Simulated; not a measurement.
EuMo:

```
Eu Mo
1.0
     3.53145    0.00000    0.00000
     0.00000    3.53145    0.00000
     0.00000    0.00000    3.53145
Eu Mo
1 1
Direct
  0.50000 0.50000 0.50000
  0.00000 0.00000 0.00000
```

The cell was built by a generator and needn't be a form met in nature.

```yaml
Program: an electronic-structure code
Task: relaxation of cell and atoms
Functional: BLYP
Potentials_or_basis: built-in PAW
Cutoff: "420 eV (not typed: the program's choice for these potentials)"
k_mesh: 6 × 6 × 6
Occupations: fermi-dirac, width 0.05 eV
Spin: collinear spin, ferromagnetic start
Starting_moments: "[7.0, 1.0] μB"
```

At the start: volume 22.02 Å³/atom.

How do energy, volume and symmetry change on relaxing?

It ends after 5 steps and the volume is 24.60 Å³/atom (+11.7 %); space group Pm-3m (No. 221, to 0.05 Å); moment 4.40 μB per cell.

Step by step:
```
step  energy change (eV)  largest force (eV/Å)  volume (Å³)
   1              0.0000                0.0000        44.04
   2             -0.0450                0.0000        48.43
   3             -0.0457                0.0000        48.92
   4             -0.0457                0.0000        49.20
   5             -0.0473                0.0000        49.20
```

Final structure:
```xyz
2
Lattice="3.6643 0.0000 0.0000 0.0000 3.6643 0.0000 0.0000 0.0000 3.6643" Properties=species:S:1:pos:R:3 pbc="T T T"
Eu    1.8322    1.8322    1.8322
Mo    0.0000    0.0000    0.0000
```

Caveat: the plane-wave basis is chosen anew once the cell has moved, so the energies of steps on either side of that aren't comparable; without U or exact exchange the f levels are misplaced, which can close gaps and shift moments and volumes; the PAW data sets come from PBE, with cores solved anew for the run's functional, which leaves a small shift of forces and pressure; the starting moments weren't kept.

The BLYP cell relaxation behind this (2 atoms in its input) took 14 s of wall time on 2 threads of Arm Neoverse V1, with a peak memory of 0.37 GiB. Command: `dft run input.yaml --threads 2 --pin off --max-ram 5632MiB --backend cpu --events-out ev --progress --plain --runs-dir out`. The host was shared, and the program was a development build.
